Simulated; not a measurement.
CH7AlOSi, SMILES OC[SiH2][AlH2], energies of removing a hydrogen

Computed with an electronic-structure code through its Python package.

The cells in order, each with its output:

**Cell 1**
```python
from dataclasses import dataclass

import dft as az


@dataclass
class RunConfig:
    basis_set: str = "def2-SVP"
    level: str = "MP2"
```

**Cell 2**
```python
cfg = RunConfig()
```

**Cell 3**
```python
def energy_of(molecule, charge=0, unpaired=0):
    calc = molecule.calculation().basis(gaussian=cfg.basis_set).correlation(cfg.level)
    if charge:
        calc = calc.charge(charge)
    if unpaired:
        calc = calc.spin("collinear", total=unpaired)
    report = calc.run(threads=1).report
    if report["published_state_doubts"]:
        print("  doubts:", report["published_state_doubts"])
    return report["free_energy_ev"]

GEOMETRY = """
O    -1.56100    1.17540   -0.24200
C    -0.63630    1.07230    0.73800
Si   -0.00040   -0.67340    0.72710
Al    1.23890   -1.10620   -1.28740
H    -1.12400    1.32770   -1.13090
H     0.20130    1.81140    0.58350
H    -1.06560    1.27910    1.73200
H    -1.04270   -1.60470    0.89360
H     0.97660   -0.81740    1.90220
H     2.42380   -0.22440   -1.68030
H     0.65490   -2.29680   -2.21520
"""
```

**Cell 4**
```python
def without(molecule, index):
    rest = az.Crystal.molecule()
    for i, site in enumerate(molecule.cartesian_sites):
        if i != index:
            rest = rest.atom(site.symbol, site.position_ang)
    return rest
```

**Cell 5**
```python
system = az.Crystal.molecule()
for line in GEOMETRY.strip().splitlines():
    symbol, *xyz = line.split()
    system = system.atom(symbol, [float(v) for v in xyz])
```

**Cell 6**
```python
whole = energy_of(system, 0)
hydrogen = energy_of(az.Crystal.molecule().atom("H", (0, 0, 0)), 0, 1)
print(f"E(molecule) = {whole:.5f} eV, E(H) = {hydrogen:.5f} eV")
for index in [4, 6, 8]:
    radical = energy_of(without(system, index), 0, 1)
    print(f"H{index}: homolysis {96.485332 * (radical + hydrogen - whole):.1f} kJ/mol")
    anion = energy_of(without(system, index), -1)
    print(f"H{index}: loss of a proton {96.485332 * (anion - whole):.1f} kJ/mol")
```
Output:
```text
E(molecule) = -17628.46391 eV, E(H) = -13.58606 eV
H4: homolysis 405.1 kJ/mol
H4: loss of a proton 1611.9 kJ/mol
H6: homolysis 427.4 kJ/mol
H6: loss of a proton 1726.5 kJ/mol
H8: homolysis 345.5 kJ/mol
H8: loss of a proton 1575.2 kJ/mol
```

Reading the output:
- Total energies depend on the basis set; only differences at equal settings carry meaning.
- The geometry is a force-field or estimated start, not a minimum of this method, and the basis set is short of its limit. All parts are taken at fixed geometry, without zero-point energy.
- Anions want diffuse functions, which this basis lacks.
- It ran for 17 s on 1 thread of Arm Neoverse V2, with other jobs on the host, peak memory 0.32 GiB.
